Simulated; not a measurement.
**LuH2Ru: a short molecular-dynamics run**

What does LuH2Ru do over 60 steps of 0.5 fs at constant energy, with velocities drawn for 600 K? The cell is a defect cell of 4 atoms, taken as it stands, without a relaxation.

Method: DFT PBE, plane waves, PAW, scalar-relativistic, no spin polarisation.

## Step 1: The system as given

The cell holds 4 atoms (H2LuRu): a = 3.908 Å, b = 3.955 Å, c = 4.116 Å, α = 60.58°, β = 58.98°, γ = 60.01°.

As a file:

```cif
data_structure
_symmetry_space_group_name_H-M 'P 1'
_symmetry_Int_Tables_number 1
_cell_length_a 3.9076
_cell_length_b 3.9554
_cell_length_c 4.1163
_cell_angle_alpha 60.580
_cell_angle_beta 58.983
_cell_angle_gamma 60.009
_cell_volume 44.82
loop_
_atom_site_label
_atom_site_type_symbol
_atom_site_fract_x
_atom_site_fract_y
_atom_site_fract_z
_atom_site_occupancy
Lu1 Lu 0.99384 0.01547 0.99752 1
H1 H 0.25583 0.24661 0.25929 1
H2 H 0.73826 0.76575 0.75943 1
Ru1 Ru 0.48404 0.49221 0.46308 1
```

## Step 2: The run

input.yaml

```yaml
crystal:
  lattice:
    - [0.066193, 2.81168, 2.712755]
    - [2.821, 0.006389, 2.77256]
    - [2.885025, 2.93551, -0.057636]
  atoms:
    - { symbol: Lu, position: [0.993845, 0.015474, 0.997515] }
    - { symbol: H, position: [0.255835, 0.246608, 0.259293] }
    - { symbol: H, position: [0.738263, 0.765752, 0.759435] }
    - { symbol: Ru, position: [0.484036, 0.492211, 0.463082] }
kpoints:
  mp_grid: { grid: [5, 4, 4] }
magnetization:
  spin_polarized: false
scf:
  occupations: { method: gaussian, width: 0.1 }
hamiltonian:
  pseudopotentials: { kind: paw }
  xc: pbe
basis:
  ecutwfc: 420
md:
  timestep: 0.5
  n_steps: 60
  ensemble: nve
  temperature: 600.0
  initial_velocities: maxwell_boltzmann
  seed: 777762
```

Command:

```
dft run input.yaml --threads 2 --pin off --max-ram 2560MiB --backend cpu --events-out ev --progress --plain --runs-dir out
```

The log of the run (excerpt; [...] marks lines left out):

```text
Warning: md: disabling space-group detection — thermal motion breaks the input geometry's symmetry, so no spatial operation reduces the k-mesh or symmetrises the density; time reversal is kept, so that k and −k are solved as one point where they differ and the mesh holds both, and exact [...]
Warning: RAYON_NUM_THREADS=2 ignored (pool sized by the plan → 2); use --threads N
[...]
Pseudopotentials: kind: paw
Pseudopotential: Lu, paw, valence charge 25, recommended cutoff 420 eV (normal), Lu.paw
Pseudopotential: H, paw, valence charge 1, recommended cutoff 420 eV (normal), H.paw
Pseudopotential: Ru, paw, valence charge 16, recommended cutoff 420 eV (normal), Ru.paw
Functional definition: PBE
[...]
Crystal: 4 atoms, lattice volume = 44.823 Å³
Basis set: ecut = 420 eV, 893 PW (Γ), exchange–correlation on 54×54×60 points (8 copies of the dense FFT grid, shifted against one another)
Bands: 26, of which v1, the nominal top of the filled ones, is band 22 counted from 1 (21 counted from 0)
Symmetry: 1 space group operations
k-points: 42 of 80 (time reversal used)
[...]
SCF iter   1: F=—  HF=-20642.097195 eV  |F-HF|=—  |Δ(HF+E_count)|=         —  Δρ=8.57e-3  dr2=2.72e-2  ethr=1.77e-3  ⟨swp⟩=5.2  Hψ=5529  notcnv=0
[...]
md step     0: t =     0.00 fs  T =   600.0 K  F+E_penalty+E_count = -20642.09017513 eV  E_kin = 0.232668 eV  conserved = -20641.85750713 eV  (10 SCF iters)
[...]
md step     3: t =     1.50 fs  T =   714.9 K  F+E_penalty+E_count = -20642.13470647 eV  E_kin = 0.277226 eV  conserved = -20641.85748087 eV  (8 SCF iters)
md step     4: t =     2.00 fs  T =   765.4 K  F+E_penalty+E_count = -20642.15428981 eV  E_kin = 0.296819 eV  conserved = -20641.85747130 eV  (8 SCF iters)
```

## Step 3: The log goes on

Output, continued (excerpt; [...] marks lines left out):

```text
md step     5: t =     2.50 fs  T =   822.7 K  F+E_penalty+E_count = -20642.17648327 eV  E_kin = 0.319020 eV  conserved = -20641.85746289 eV  (3 SCF iters)
[...]
md step    19: t =     9.50 fs  T =  2239.9 K  F+E_penalty+E_count = -20642.72762497 eV  E_kin = 0.868595 eV  conserved = -20641.85902956 eV  (4 SCF iters)
[...]
md step    33: t =    16.50 fs  T =  1364.3 K  F+E_penalty+E_count = -20642.38742359 eV  E_kin = 0.529037 eV  conserved = -20641.85838639 eV  (4 SCF iters)
[...]
md step    47: t =    23.50 fs  T =  1762.0 K  F+E_penalty+E_count = -20642.54049612 eV  E_kin = 0.683263 eV  conserved = -20641.85723288 eV  (3 SCF iters)
[...]
md step    59: t =    29.50 fs  T =  1249.7 K  F+E_penalty+E_count = -20642.34272210 eV  E_kin = 0.484625 eV  conserved = -20641.85809743 eV  (4 SCF iters)
[...]
md step    60: t =    30.00 fs  T =  1126.3 K  F+E_penalty+E_count = -20642.29428422 eV  E_kin = 0.436772 eV  conserved = -20641.85751269 eV  (8 SCF iters)
SCF converged after 8 iterations
Free energy (F): -20642.294284 eV
[...]
E sigma→0 (E₀):  -20642.288817 eV
Entropy (-TS):   -0.010933 eV (-2.733 meV/atom)
Fermi energy:    16.167730 eV
[...]
--- Forces (eV/Å), atoms counted from 1 ---
  atom   1  Lu    -0.08994768     0.17345797    -0.07313187
  atom   2  H      1.76349000    -1.24650734     1.52055164
  atom   3  H     -0.08688148     0.39139433    -0.17007735
  atom   4  Ru    -1.58666445     0.68164696    -1.27733828
[...]
--- MD trajectory: 60 steps, t = 0.0 → 30.0 fs ---
  final state: T = 1126.3 K   F+E_penalty+E_count = -20642.29428422 eV   E_kin = 0.436772 eV
  conserved energy: peak-to-peak 3.919e-3 eV (9.798e-4 eV/atom) over 30.0 fs
```

It took 100 s on 2 threads of AMD EPYC 7R13 (Zen 3), shared host; peak memory 0.53 GiB.

## Step 4: What the atoms did

The trajectory, every 5 steps (energies from step 0); msd is the mean square displacement from the start, the centre of mass held:

| time (fs) | T (K) | potential energy change (meV/atom) | total energy change (meV/atom) | msd H (Å²) | msd Ru (Å²) | msd Lu (Å²) |
| --- | --- | --- | --- | --- | --- | --- |
| 0.0 | 600 | 0.0 | 0.00 | 0.000 | 0.000 | 0.000 |
| 2.5 | 823 | -21.6 | 0.01 | 0.013 | 0.000 | 0.000 |
| 5.0 | 1220 | -60.1 | 0.01 | 0.063 | 0.000 | 0.000 |
| 7.5 | 1819 | -118.3 | -0.08 | 0.180 | 0.000 | 0.000 |
| 10.0 | 2271 | -162.4 | -0.48 | 0.399 | 0.001 | 0.000 |
| 12.5 | 1557 | -93.2 | -0.42 | 0.689 | 0.001 | 0.001 |
| 15.0 | 770 | -16.2 | 0.28 | 0.847 | 0.002 | 0.001 |
| 17.5 | 1927 | -129.2 | -0.64 | 0.725 | 0.003 | 0.001 |
| 20.0 | 2329 | -167.9 | -0.30 | 0.521 | 0.004 | 0.002 |
| 22.5 | 1892 | -125.2 | 0.05 | 0.400 | 0.006 | 0.002 |
| 25.0 | 1677 | -104.4 | 0.02 | 0.371 | 0.008 | 0.003 |
| 27.5 | 1620 | -99.1 | -0.25 | 0.413 | 0.010 | 0.003 |
| 30.0 | 1126 | -51.0 | 0.00 | 0.482 | 0.013 | 0.004 |

time (fs), T (K) and a bar:
```
      0.0        600 
      1.5        715 ##
      2.5        823 ####
      4.0       1038 #######
      5.0       1220 ###########
      6.5       1557 ################
      8.0       1948 #######################
      9.0       2168 ###########################
     10.5       2248 ############################
     11.5       2015 ########################
     13.0       1294 ############
     14.5        764 ###
     15.5        884 #####
     17.0       1656 ##################
     18.5       2287 #############################
     19.5       2368 ##############################
     21.0       2167 ###########################
     22.0       1977 #######################
     23.5       1762 ####################
     25.0       1677 ##################
     26.0       1667 ##################
     27.5       1620 #################
     28.5       1484 ###############
     30.0       1126 #########
```

## Step 5: Snapshots as a file

Extended XYZ, with forces in eV/Å:

```xyz
4
Lattice="0.066 2.812 2.713 2.821 0.006 2.773 2.885 2.936 -0.058" Properties=species:S:1:pos:R:3:forces:R:3 pbc="T T T" time_fs=4.0 T=1038 dE=-0.1699
Lu    2.982    5.719    2.679   -0.964   -0.142   -0.467
H     1.539    1.670    1.396    0.571    0.385    0.306
H     4.267    4.416    4.133   -0.095    0.338    0.340
Ru    2.766    2.727    2.654    0.488   -0.581   -0.180
4
Lattice="0.066 2.812 2.713 2.821 0.006 2.773 2.885 2.936 -0.058" Properties=species:S:1:pos:R:3:forces:R:3 pbc="T T T" time_fs=7.5 T=1819 dE=-0.4732
Lu    2.977    5.715    2.677   -0.943    0.143   -0.526
H     1.678    1.880    1.464    0.333    0.260    0.570
H     4.140    4.550    4.221   -0.271    0.437    0.586
Ru    2.774    2.730    2.656    0.881   -0.839   -0.630
4
Lattice="0.066 2.812 2.713 2.821 0.006 2.773 2.885 2.936 -0.058" Properties=species:S:1:pos:R:3:forces:R:3 pbc="T T T" time_fs=11.0 T=2164 dE=-0.6091
Lu    2.972    5.712    2.675   -0.819    0.267   -0.578
H     1.843    2.112    1.584   -1.139   -0.803   -0.617
H     3.985    4.731    4.374    0.016   -0.001    0.316
Ru    2.784    2.731    2.658    1.942    0.537    0.878
4
Lattice="0.066 2.812 2.713 2.821 0.006 2.773 2.885 2.936 -0.058" Properties=species:S:1:pos:R:3:forces:R:3 pbc="T T T" time_fs=15.0 T=770 dE=-0.0646
Lu    2.965    5.708    2.671   -0.621    0.220   -0.512
H     1.856    2.257    1.611   -1.952   -1.180   -1.577
H     3.853    4.906    4.552    2.654   -1.989   -2.178
Ru    2.797    2.734    2.662   -0.081    2.949    4.267
4
Lattice="0.066 2.812 2.713 2.821 0.006 2.773 2.885 2.936 -0.058" Properties=species:S:1:pos:R:3:forces:R:3 pbc="T T T" time_fs=19.0 T=2359 dE=-0.6843
Lu    2.957    5.705    2.667   -0.505    0.490   -0.176
H     1.612    2.244    1.440    0.078   -0.011    0.242
H     4.028    4.845    4.481    0.144   -0.438   -0.403
Ru    2.811    2.741    2.671    0.283   -0.042    0.338
4
Lattice="0.066 2.812 2.713 2.821 0.006 2.773 2.885 2.936 -0.058" Properties=species:S:1:pos:R:3:forces:R:3 pbc="T T T" time_fs=22.5 T=1892 dE=-0.5007
Lu    2.950    5.702    2.664   -0.454    0.646    0.252
H     1.385    2.217    1.293    0.303    0.171   -0.261
H     4.243    4.711    4.335   -0.850    0.251    0.121
Ru    2.824    2.747    2.680    1.000   -1.069   -0.111
4
Lattice="0.066 2.812 2.713 2.821 0.006 2.773 2.885 2.936 -0.058" Properties=species:S:1:pos:R:3:forces:R:3 pbc="T T T" time_fs=26.0 T=1667 dE=-0.4139
Lu    2.943    5.700    2.661   -0.328    0.502    0.259
H     1.189    2.209    1.119    0.203    0.017   -0.454
H     4.369    4.601    4.198   -0.515    0.315   -0.034
Ru    2.837    2.752    2.688    0.641   -0.834    0.228
4
Lattice="0.066 2.812 2.713 2.821 0.006 2.773 2.885 2.936 -0.058" Properties=species:S:1:pos:R:3:forces:R:3 pbc="T T T" time_fs=30.0 T=1126 dE=-0.2041
Lu    2.934    5.698    2.657   -0.090    0.173   -0.073
H     1.017    2.183    0.887    1.763   -1.247    1.521
H     4.441    4.521    4.036   -0.087    0.391   -0.170
Ru    2.853    2.757    2.699   -1.587    0.682   -1.277
```

## Step 6: Results

| quantity | value |
| --- | --- |
| length | 60 steps of 0.5 fs |
| temperature, first and last step | 600 and 1126 K |
| temperature, second half | mean 1719 K, from 770 to 2368 K |
| potential energy, second half | -109 meV/atom from the start |
| largest change of the total energy | 0.70 meV/atom |
| mean square displacement, second half | H 0.520, Ru 0.006, Lu 0.002 Å² |
| bonds among non-metal atoms formed or broken | 0 |

**Reading.** The temperature starts at 600 K and averages 1719 K in the second half, where it ranges from 770 to 2368 K; the start was no minimum (force components up to 0.9 eV/Å), and the potential energy that it sheds (109 meV/atom) turns into motion. The total energy strays from its start by at most 0.70 meV/atom, 0.5 % of the mean kinetic energy, so a step of 0.5 fs is short enough over this time. The farthest move is 0.96 Å against a typical spacing of 2.3 Å: a large displacement, and the run is too short to tell whether atoms leave their places. A run of 30 fs with 4 atoms shows the motion but fixes no equilibrium value. The nuclei move classically, without zero-point motion, which matters most for hydrogen. The k-mesh is coarse for this cell.
